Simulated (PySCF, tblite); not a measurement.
**C₃H₂F₂Se₂: geometry, infrared bands, NMR shifts and spin-spin couplings**

Aim: predict the infrared bands, NMR shifts and spin-spin couplings of C₃H₂F₂Se₂ (`FC1=C(F)[Se][Se]C1`).

Computed with tblite 0.8.0 and PySCF 2.14.0, with density-fitted response routines of our own, on a single molecule in the gas phase. Atoms count from 0, in the outputs and in this text.

## Step 1: The starting structure

9 atoms, charge 0, multiplicity 1; geometry from: force field or distance geometry start.

Bonds of the start (Å): F0–C1 1.43, C1–C2 1.29, C2–F3 1.38, C2–Se4 1.91, Se4–Se5 2.44, Se5–C6 1.95, C6–C1 1.45, C6–H7 1.12, C6–H8 1.12.

## Step 2: Relaxing the molecule with GFN2-xTB

Job settings and geometry (Å):

```
{"job": {"kind": "relax", "xc": "GFN2-xTB", "basis": "xTB"}, "charge": 0, "multiplicity": 1}
F      0.207900    -1.928400     0.714600
C      0.167500    -0.601200     0.175900
C      1.299900    -0.067200    -0.143700
F      2.501900    -0.725400    -0.011500
Se     1.247900     1.720500    -0.822800
Se    -0.933100     1.986000     0.229100
C     -1.115300     0.053600     0.027000
H     -1.515900    -0.149700    -0.996800
H     -1.847200    -0.282200     0.803000
```

On the command line:

```
$ OMP_NUM_THREADS=1 python probes_run.py task.json out
```

This one command runs all jobs of the session in turn.

Standard output:

```text
step      E/eV     max force
  0    -632.15196    3.726
  1    -632.35705    2.113
  2    -632.41461    0.743
  3    -632.43745    0.554
  4    -632.46628    0.413
  5    -632.47483    0.374
  6    -632.48760    0.302
  7    -632.49207    0.242
  8    -632.49486    0.102
  9    -632.49587    0.106
 10    -632.49667    0.108
 11    -632.49765    0.109
 12    -632.49907    0.125
 13    -632.50085    0.177
 14    -632.50294    0.211
 15    -632.50512    0.196
 16    -632.50736    0.147
 17    -632.50961    0.141
 18    -632.51168    0.154
 19    -632.51359    0.160
 20    -632.51568    0.178
 21    -632.51786    0.205
 22    -632.51965    0.140
 23    -632.52070    0.068
 24    -632.52113    0.056
 25    -632.52135    0.054
 26    -632.52164    0.051
 27    -632.52203    0.068
 28    -632.52244    0.058
 29    -632.52269    0.044
 30    -632.52281    0.046
 31    -632.52292    0.040
 32    -632.52304    0.052
 33    -632.52317    0.035
 34    -632.52326    0.019
 35    -632.52329    0.017
 36    -632.52333    0.019
 37    -632.52336    0.017
 38    -632.52339    0.011
 39    -632.52340    0.010
```

Hardware: 1 thread of Arm Neoverse N1, shared host.

Relaxation path: (not every step is listed)

```csv
step,energy from step 0 (eV),largest force (eV/Å)
0,0.0000,3.7264
1,-0.2051,2.1129
2,-0.2627,0.7430
3,-0.2855,0.5536
4,-0.3143,0.4130
5,-0.3229,0.3745
6,-0.3356,0.3016
7,-0.3401,0.2421
8,-0.3429,0.1022
10,-0.3447,0.1079
12,-0.3471,0.1248
14,-0.3510,0.2110
16,-0.3554,0.1473
18,-0.3597,0.1535
20,-0.3637,0.1778
22,-0.3677,0.1398
24,-0.3692,0.0563
26,-0.3697,0.0511
28,-0.3705,0.0581
30,-0.3709,0.0461
32,-0.3711,0.0520
34,-0.3713,0.0186
35,-0.3713,0.0172
36,-0.3714,0.0187
37,-0.3714,0.0166
38,-0.3714,0.0106
39,-0.3714,0.0101
```

Distances of close pairs at the start and the end, largest changes first:

```csv
bond,before (Å),after (Å),change (Å)
Se4–Se5,2.436,2.344,-0.092
F0–C1,1.433,1.348,-0.085
C2–F3,1.377,1.332,-0.045
C1–C6,1.448,1.489,+0.041
C1–C2,1.292,1.331,+0.039
Se5–C6,1.951,1.979,+0.028
C6–H8,1.118,1.093,-0.025
C6–H7,1.118,1.094,-0.024
```

The end geometry stands in the next job.

## Step 3: Vibrational analysis with GFN2-xTB

Job settings and geometry (Å):

```
{"job": {"kind": "ir", "xc": "GFN2-xTB", "basis": "xTB"}, "charge": 0, "multiplicity": 1}
F      0.121627    -1.958003     0.469801
C      0.169987    -0.650744     0.144366
C      1.326842    -0.032371    -0.082301
F      2.511812    -0.638185    -0.032389
Se     1.399285     1.806020    -0.556417
Se    -0.899065     1.973937    -0.130054
C     -1.155984     0.019318     0.043409
H     -1.711339    -0.350086    -0.824212
H     -1.749604    -0.163892     0.942619
```

Standard output:

```text
mode    cm-1     km/mol
  1      27.2      5.12
  2     134.1      3.07
  3     210.8      0.93
  4     244.8      5.83
  5     267.9      1.26
  6     293.0      1.13
  7     303.0      2.01
  8     374.0     13.77
  9     426.0      0.47
 10     606.0      1.57
 11     652.9     20.50
 12     813.6      6.43
 13     924.8    107.35
 14    1064.0      5.34
 15    1119.4     78.11
 16    1152.2    118.06
 17    1225.0     58.89
 18    1412.8      5.92
 19    1695.2     37.67
 20    2919.8      2.10
 21    2952.4      0.90
```

Which atoms move in the most intense modes:

```csv
cm⁻¹,km/mol,atoms
374,13.8,"F0 45 %, C1 20 %, Se4 17 %"
653,20.5,"C6 47 %, C2 11 %"
814,6.4,"H7 36 %, H8 35 %, C6 24 %"
925,107.3,"C2 47 %, F0 24 %, C6 15 %"
1119,78.1,"C2 32 %, H7 19 %, C1 18 %, F3 16 %"
1152,118.1,"H7 24 %, C2 20 %, H8 19 %, C1 16 %"
1225,58.9,"C1 48 %, C6 26 %, H8 11 %"
1695,37.7,"C1 51 %, C2 45 %"
```

## Step 4: Shielding tensors: PBE0/pcSseg-1

Settings changed since step 3:

```diff
@@ -1,2 +1,2 @@
-{"job": {"kind": "ir", "xc": "GFN2-xTB", "basis": "xTB"}, "charge": 0, "multiplicity": 1}
+{"job": {"kind": "nmr", "xc": "PBE0", "basis": "pcSseg-1"}, "charge": 0, "multiplicity": 1}
 F      0.121627    -1.958003     0.469801
```

Level: GIAO PBE0/pcSseg-1 NMR shielding, non-relativistic, gas phase.

Standard output:

```text
coarse grid: 45752 points
cycle   1  E = -5116.7699311610  dE = -8.588e-01  |g| = 1.086e+00  |ddm| = 3.439e+00
cycle   2  E = -5116.7055520229  dE =  6.438e-02  |g| = 1.037e+00  |ddm| = 1.072e+00
cycle   3  E = -5116.8247950070  dE = -1.192e-01  |g| = 3.320e-01  |ddm| = 9.106e-01
cycle   4  E = -5116.8421697890  dE = -1.737e-02  |g| = 6.541e-02  |ddm| = 2.453e-01
cycle   5  E = -5116.8425691758  dE = -3.994e-04  |g| = 1.763e-02  |ddm| = 5.370e-02
cycle   6  E = -5116.8426387088  dE = -6.953e-05  |g| = 5.262e-03  |ddm| = 1.963e-02
cycle   7  E = -5116.8426440623  dE = -5.354e-06  |g| = 1.926e-03  |ddm| = 6.378e-03
final grid: 93728 points
cycle   8  E = -5116.8426643991  dE =  2.339e-06  |g| = 3.537e-03  |ddm| = 5.985e-03
cycle   9  E = -5116.8426558892  dE =  8.510e-06  |g| = 6.671e-03  |ddm| = 1.033e-02
cycle  10  E = -5116.8426678008  dE = -1.191e-05  |g| = 3.836e-04  |ddm| = 6.622e-03
cycle  11  E = -5116.8426678385  dE = -3.776e-08  |g| = 3.840e-05  |ddm| = 3.808e-04
cycle  12  E = -5116.8426678388  dE = -3.029e-10  |g| = 1.205e-05  |ddm| = 4.584e-05
converged SCF energy = -5116.8426678388

GIAO shielding tensors (ppm)
atom      isotropic    diamagn.    paramagn.     s11        s22        s33       span
  0 F      307.436     471.297    -163.861    216.986    284.030    421.292    204.306
  1 C       46.289     248.587    -202.298    -31.984     64.931    105.920    137.904
  2 C       32.087     248.746    -216.659    -25.114     48.561     72.813     97.926
  3 F      304.053     469.560    -165.506    228.503    272.705    410.952    182.449
  4 Se    1550.882    2995.508   -1444.626    722.041   1446.684   2483.921   1761.879
  5 Se    1608.812    2994.987   -1386.175   1009.082   1396.247   2421.106   1412.023
  6 C      153.755     246.795     -93.041    121.493    163.790    175.981     54.489
  7 H       27.163      27.345      -0.182     21.112     25.363     35.015     13.904
  8 H       27.918      27.506       0.412     22.355     25.671     35.728     13.373
```

Wall time 57 s (1 thread of Arm Neoverse N1, shared host); peak memory 0.89 GiB.

Shifts follow as δ = σ(reference) − σ, with reference shieldings (ppm) from runs at the same level and on the same kind of geometry: ¹H TMS 31.72, ¹³C TMS 186.9, ¹⁹F CFCl3 170.9, ⁷⁷Se Me2Se 1758. The references are single molecules in the gas phase, so shifts against H2O, NH3, PH3, H3PO4 or CFCl3 are not on the usual liquid scales and can be off by tens of ppm. Atoms listed in one row are averaged.

```csv
atoms,environment,σ (ppm),δ (ppm)
C2,fully substituted alkene carbon,32.1,154.8
C1,fully substituted alkene carbon,46.3,140.6
C6,allylic sp3 CH2 bonded to Se,153.8,33.2
"H7, H8",hydrogen on an allylic sp3 CH2 bonded to Se,27.54,4.18
F3,vinylic fluorine,304.1,-133.1
F0,vinylic fluorine,307.4,-136.5
Se4,"selenium bonded to C, Se, in a 5-membered ring",1551,207
Se5,"selenium bonded to C, Se, in a 5-membered ring",1609,149
```

The run also stored atomic charges by several schemes (e):

```csv
atoms,Mulliken,IAO,Hirshfeld,ESP fit
F0,-0.27,-0.26,-0.08,-0.14
C1,0.23,0.22,0.04,0.28
C2,0.16,0.09,0.01,-0.19
F3,-0.25,-0.24,-0.07,0.02
Se4,0.04,0.14,0.04,0.07
Se5,-0.06,0.07,0.04,0.02
C6,-0.23,-0.38,-0.09,-0.64
```

Mayer bond orders: F0–C1 0.94, C1–C2 1.67, C2–F3 0.95, C2–Se4 1.02, Se4–Se5 1.01, Se5–C6 1.00, C6–C1 1.04.

Ring of atoms C1, C2, Se4, Se5, C6: NICS(0) -10.2, NICS(1) -2.8, NICS(1)zz 4.0 ppm (means of both faces).

Orbitals, density, ELF and potential are computed afterwards from the orbital file.

Frontier orbitals at PBE0/pcSseg-1, with the share of their density that lies nearest to each atom:

```csv
orbital,energy (eV),lies on
HOMO,-6.01,Se4 43 %; Se5 32 %; C1 10 %
LUMO,-2.19,"Se4, Se5 about 43 % each"
```

ELF in a plane through or near 7 of the atoms.

Values, 10 rows by 14 columns:
```
0.00 0.00 0.00 0.00 0.00 0.00 0.00 0.00 0.00 0.00 0.00 0.00 0.00 0.00
0.00 0.00 0.00 0.00 0.00 0.00 0.02 0.03 0.00 0.00 0.00 0.00 0.00 0.00
0.00 0.00 0.00 0.00 0.00 0.28 0.70 0.71 0.34 0.00 0.00 0.00 0.00 0.00
0.00 0.00 0.03 0.42 0.26 0.10 0.77 0.77 0.20 0.02 0.02 0.00 0.00 0.00
0.00 0.00 0.28 0.54 0.78 0.45 0.43 0.16 0.67 0.74 0.33 0.02 0.00 0.00
0.00 0.00 0.24 0.68 0.47 0.36 0.51 0.48 0.24 0.59 0.19 0.01 0.00 0.00
0.00 0.00 0.00 0.11 0.47 0.25 0.44 0.46 0.23 0.49 0.10 0.01 0.00 0.00
0.00 0.00 0.04 0.61 0.35 0.76 0.38 0.44 0.62 0.50 0.47 0.04 0.00 0.00
0.00 0.00 0.01 0.35 0.74 0.65 0.26 0.24 0.67 0.76 0.34 0.01 0.00 0.00
0.00 0.00 0.00 0.00 0.03 0.03 0.01 0.01 0.05 0.06 0.00 0.00 0.00 0.00
```
The map spans 10.3 Å across and 9.2 Å up, centred on the molecule. Atoms in the plane (x, y in Å): F0 (-0.2, 2.0), C1 (-0.2, 0.7), C2 (-1.3, 0.0), F3 (-2.5, 0.6), Se4 (-1.4, -1.9), Se5 (1.0, -1.9), C6 (1.2, 0.0).

log10 of the density (e/Å³) in the same plane.

Ten even steps from ' ' (-4.0) to '@' (1.9):
```
                                                        
                                                        
                    ..::------::..                      
                  ..--==========--::                    
                ..::==++******++==--..                  
        ..::--------++**##@@%%**++--::::....            
      ::--==++++====++**##%%##**++==----::::..          
    ..--==++******++++****##****++++====----::..        
    ..--==**%%@@##****####@@##********++==--::..        
    ..--==**%%%%####%%##############****++==::..        
    ..--==++******##%%##********####****==--::..        
      ::--====++********++++++********++==--::..        
      ..::--==++****##****++****##****++==--::..        
      ..::--==++**%%@@##******%%@@%%**++==--::..        
      ..::--==++**%%@@%%******%%@@%%**++==--::..        
      ..::--==++********++++++********++==--::..        
      ..::----==++++++++++==++++++++++==----::          
        ..::----========------========----::..          
          ....::::::::::::::::::::::::::....            
                ........................                
```
The map spans 10.3 Å across and 9.2 Å up, centred on the molecule. Atoms in the plane (x, y in Å): F0 (-0.2, 2.0), C1 (-0.2, 0.7), C2 (-1.3, 0.0), F3 (-2.5, 0.6), Se4 (-1.4, -1.9), Se5 (1.0, -1.9), C6 (1.2, 0.0).

On the surface of density 0.002 e/bohr³ the electrostatic potential runs from -0.63 V near F0 to 1.41 V near H8.

## Step 5: Indirect couplings: B3LYP/pcSseg-1+pcJ-1

Settings changed since step 4:

```diff
@@ -1,2 +1,2 @@
-{"job": {"kind": "nmr", "xc": "PBE0", "basis": "pcSseg-1"}, "charge": 0, "multiplicity": 1}
+{"job": {"kind": "j", "xc": "B3LYP", "basis": "pcJ-1"}, "charge": 0, "multiplicity": 1}
 F      0.121627    -1.958003     0.469801
```

Method: B3LYP/pcJ-1 Se:pcSseg-1 indirect spin-spin coupling, non-relativistic, gas phase.

Standard output:

```text
coarse grid: 45752 points
cycle   1  E = -5117.7633482951  dE = -9.025e-01  |g| = 1.155e+00  |ddm| = 3.350e+00
cycle   2  E = -5117.6723050911  dE =  9.104e-02  |g| = 1.178e+00  |ddm| = 1.150e+00
cycle   3  E = -5117.8192873388  dE = -1.470e-01  |g| = 3.854e-01  |ddm| = 9.793e-01
cycle   4  E = -5117.8417143513  dE = -2.243e-02  |g| = 7.813e-02  |ddm| = 2.707e-01
cycle   5  E = -5117.8422803081  dE = -5.660e-04  |g| = 2.884e-02  |ddm| = 7.056e-02
cycle   6  E = -5117.8424710584  dE = -1.908e-04  |g| = 6.818e-03  |ddm| = 2.899e-02
cycle   7  E = -5117.8424789413  dE = -7.883e-06  |g| = 2.834e-03  |ddm| = 8.874e-03
final grid: 93728 points
cycle   8  E = -5117.8424898016  dE =  6.067e-06  |g| = 5.505e-03  |ddm| = 8.967e-03
cycle   9  E = -5117.8424655037  dE =  2.430e-05  |g| = 1.100e-02  |ddm| = 1.661e-02
cycle  10  E = -5117.8424981343  dE = -3.263e-05  |g| = 8.037e-04  |ddm| = 1.085e-02
cycle  11  E = -5117.8424982970  dE = -1.627e-07  |g| = 7.284e-05  |ddm| = 7.375e-04
cycle  12  E = -5117.8424982980  dE = -1.017e-09  |g| = 2.500e-05  |ddm| = 8.254e-05
cycle  13  E = -5117.8424982981  dE = -1.010e-10  |g| = 2.653e-06  |ddm| = 1.719e-05
converged SCF energy = -5117.8424982981

Indirect spin-spin couplings (Hz)
  i      j    bonds     total        FC       PSO       DSO        SD
  0 F    1 C    1   -339.134  -343.756     1.544     1.138     1.939
  0 F    2 C    2     24.691    24.413   -14.668     0.185    14.762
  0 F    3 F    3     49.072    -1.234     9.906     0.270    40.130
  0 F    6 C    2     17.668    24.225    -6.048     0.163    -0.673
  0 F    7 H    3     -3.782    -5.478     1.578     0.079     0.038
  0 F    8 H    3      2.904     1.803     0.814     0.433    -0.147
  1 C    2 C    1    127.602   130.613    -8.766     0.529     5.225
  1 C    3 F    2     12.272    20.754   -22.817     0.110    14.226
  1 C    6 C    1     64.791    65.103    -1.540     0.428     0.801
  1 C    7 H    2     -9.627    -9.873    -0.185     0.362     0.069
  1 C    8 H    2     -9.997   -10.308    -0.160     0.348     0.123
  2 C    3 F    1   -386.041  -370.448   -14.385     1.385    -2.593
  2 C    6 C    2     21.545    21.145     0.151     0.136     0.113
  2 C    7 H    3      6.799     6.753     0.100     0.041    -0.094
  2 C    8 H    3      8.710     8.625     0.258    -0.067    -0.106
  3 F    6 C    3     -0.289     2.470    -3.060    -0.216     0.517
  3 F    7 H    4      7.028     7.455     0.657    -1.041    -0.043
  3 F    8 H    4      6.162     6.563     0.880    -1.150    -0.131
  6 C    7 H    1    156.012   153.940     0.322     1.370     0.379
  6 C    8 H    1    157.251   155.217     0.288     1.373     0.373
  7 H    8 H    2    -12.072   -13.708     2.303    -1.037     0.371
```

Run time: 2.7 min. Hardware: 1 thread of Arm Neoverse N1, shared host; peak memory 1.2 GiB.

A choice of the couplings up to four bonds, sorted by the number of bonds, with means over like pairs; isotopes 13C, 19F, 1H:

```csv
pair,bonds,J (Hz),Fermi contact (Hz),dihedral (°)
C2–F3,1,-386.0,-370.4,–
F0–C1,1,-339.1,-343.8,–
C6–H7,1,156.6,154.6,–
C1–C2,1,127.6,130.6,–
C1–C6,1,64.8,65.1,–
F0–C2,2,24.7,24.4,–
C2–C6,2,21.5,21.1,–
F0–C6,2,17.7,24.2,–
C1–F3,2,12.3,20.8,–
H7–H8,2,-12.1,-13.7,–
C1–H7,2,-9.8,-10.1,–
F0–F3,3,49.1,-1.2,1
C2–H7,3,7.8,7.7,–
F3–H7,4,6.6,7.0,–
```

The response was solved for the nuclei of C, F, H alone, so couplings that need other nuclei can be missing.

Joined with the shifts from before (PBE0/pcSseg-1, unscaled), the couplings predict the line list below for 500 MHz.

¹H NMR δ 4.18 (d, J = 6.6 Hz, 2H). The letters are first-order; like nuclei with unlike couplings give more lines.

## Step 6: Outcome

| quantity | value |
| --- | --- |
| strongest single infrared mode (GFN2-xTB) | 1152 cm⁻¹, 118 km/mol |
| zero-point energy (GFN2-xTB) | 26.9 kcal/mol |
| ¹³C shifts against TMS (PBE0/pcSseg-1) | 154.8, 140.6, 33.2 ppm |
| ¹H shifts against TMS (PBE0/pcSseg-1, means over atoms taken as alike) | 4.18 ppm |
| ¹⁹F shifts against CFCl3 (PBE0/pcSseg-1) | -133.1, -136.5 ppm |
| ⁷⁷Se shifts against Me2Se (PBE0/pcSseg-1) | 207, 149 ppm |
| surface potential, least and greatest | -0.63 V and 1.41 V |
| largest coupling of the table (B3LYP/pcSseg-1+pcJ-1) | ¹J(C,F) C2–F3, -386.0 Hz |

**Reading.** Over 39 steps the energy fell by 0.371 eV; of the close pairs, Se4–Se5 changed most, 2.436 to 2.344 Å. All 21 modes are real, so the xTB geometry is a minimum. The strongest single mode, at 1152 cm⁻¹, is spread over several atoms, H7, C2, H8, C1 among them. Unscaled tight-binding wavenumbers are off by several per cent, some by more. Its intensities can rank the bands wrongly. At PBE0/pcSseg-1: The largest span, 1762 ppm, is at Se4, where the paramagnetic term is -1445 ppm. At PBE0/pcSseg-1, counted by nearest atom on the grid, the HOMO lies on Se4 43 %; Se5 32 %, the LUMO on Se4, Se5 about 43 % each. Of the pairs tabulated at B3LYP/pcSseg-1+pcJ-1, C2–F3 couples most strongly (-386.0 Hz; Fermi contact -370.4 Hz). Couplings across rotatable bonds belong to this one conformer; where others are populated, the observed values are averages. Density functionals describe couplings to fluorine poorly, F–F couplings above all, so those rows are rough. Spin-orbit coupling is left out, which matters for shieldings and couplings at and beside the heavy atoms.
